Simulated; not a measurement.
**FI: interaction energy of a dimer with the counterpoise correction from a Python script**

How strongly do two molecules of FI bind, and how much of that is basis error? Aim: the interaction energy of a dimer with the counterpoise correction, for FI, run from a script.

Computed with an electronic-structure code, driven from Python. Level of theory: Hartree-Fock/def2-SVPD.

### Step 1. The structure

Bond lengths: I1–F2 1.925 Å.

The script holds or builds the structure itself.

### Step 2. Script

File dimer_fi.py:

```python
# -*- coding: utf-8 -*-
import dft as az

BASIS = "def2-SVPD"
FUNCTIONAL = "hf"

FIRST = [
    ("I", (0.0, 0.0, -0.9625)),
    ("F", (0.0, 0.0, 0.9625)),
]
SECOND = [
    ("I", (-2.5175, -0.3363, 2.7589)),
    ("F", (-4.3541, -0.0406, 2.264)),
]

def energy(atoms, ghosts=()):
    molecule = az.Crystal.molecule()
    for symbol, xyz in atoms:
        molecule = molecule.atom(symbol, xyz)
    calc = (
        molecule.calculation()
        .basis(gaussian=BASIS)
        .functional(FUNCTIONAL)
    )
    deck = calc.input()
    if ghosts:
        deck = deck.set(az.key.basis.gaussian.ghost_atoms, [{"symbol": s, "position_ang": list(xyz)} for s, xyz in ghosts])
    return az.Session.from_dict(deck).plan().execute().report["free_energy_ev"]


def main():
    both = energy(FIRST + SECOND)
    alone = energy(FIRST) + energy(SECOND)
    ghosted = energy(FIRST, SECOND) + energy(SECOND, FIRST)
    print(f"dimer {both:.6f} eV")
    print(f"interaction, uncorrected   {23.060548 * (both - alone):8.3f} kcal/mol")
    print(f"interaction, counterpoise  {23.060548 * (both - ghosted):8.3f} kcal/mol")
    print(f"basis-set superposition    {23.060548 * (alone - ghosted):8.3f} kcal/mol")


if __name__ == "__main__":
    main()
```

### Step 3. The calls as engine input

The package turns the script's settings into the engine's input (first run):

```yaml
crystal:
  periodic: [false, false, false]
  atoms:
    - { symbol: I, position_ang: [0.0, 0.0, -0.9625] }
    - { symbol: F, position_ang: [0.0, 0.0, 0.9625] }
    - { symbol: I, position_ang: [-2.5175, -0.3363, 2.7589] }
    - { symbol: F, position_ang: [-4.3541, -0.0406, 2.264] }
basis:
  gaussian:
    orbitals: def2-SVPD
hamiltonian:
  xc: hf
```

### Step 4. Launch

Command:

```console
$ python dimer_fi.py
```

The program printed:

```text
dimer -21549.589192 eV
interaction, uncorrected      0.605 kcal/mol
interaction, counterpoise     0.909 kcal/mol
basis-set superposition       0.304 kcal/mol
```

It took 6.1 s on 1 thread of Arm Neoverse V1, shared host; peak memory 0.32 GiB.

### Step 5. What changed from run to run

The engine's inputs for some of the other runs:

Run 2, against run 1:

```diff
@@ -6,2 +5,0 @@
-    - { symbol: I, position_ang: [-2.5175, -0.3363, 2.7589] }
-    - { symbol: F, position_ang: [-4.3541, -0.0406, 2.264] }
```

Run 3, against run 1:

```diff
@@ -4,2 +3,0 @@
-    - { symbol: I, position_ang: [0.0, 0.0, -0.9625] }
-    - { symbol: F, position_ang: [0.0, 0.0, 0.9625] }
```

Run 4, against run 1:

```diff
@@ -6,2 +5,0 @@
-    - { symbol: I, position_ang: [-2.5175, -0.3363, 2.7589] }
-    - { symbol: F, position_ang: [-4.3541, -0.0406, 2.264] }
@@ -10,0 +9,3 @@
+    ghost_atoms:
+      - { symbol: I, position_ang: [-2.5175, -0.3363, 2.7589] }
+      - { symbol: F, position_ang: [-4.3541, -0.0406, 2.264] }
```

Lines on the test bed's own set-up are left out of the output.

A comment line of the script is reworded here; the code is as run.

### Step 6. The runs side by side

From the records of these 5 runs:

```
run  system  ghost atoms  energy (eV)  SCF cycles  CPU time (s)
  1    F2I2      not set  -21549.5892          31           3.1
  2      FI      not set  -10774.8077          13          0.53
  3      FI      not set  -10774.8077          13          0.53
  4      FI  a list of 2  -10774.8162          10          0.74
  5      FI  a list of 2  -10774.8124          10          0.76
```

Totals carry meaning only in balanced differences at one level of theory.

### Step 7. Results

```
                        quantity           value
 interaction energy, uncorrected  0.605 kcal/mol
interaction energy, counterpoise  0.909 kcal/mol
                   runs compared               5
```

What this shows: The pair is unbound at this geometry and level. Uncorrected it is 0.605 kcal/mol, with the counterpoise correction 0.909 kcal/mol; the difference, 0.30 kcal/mol, is the superposition error. The pose is repulsive. Reading the output:
- The dimer is a generated trial pose of unrelaxed monomers, not a minimum, so the figure is no binding energy, and the basis set is small.
- def2 sets replace the cores of elements past krypton by effective core potentials.
- This level lacks the dispersion part of the attraction (electrostatics and induction are there), which can decide the sign where the interaction is weak.
- The spin state was assumed, and another may lie lower.
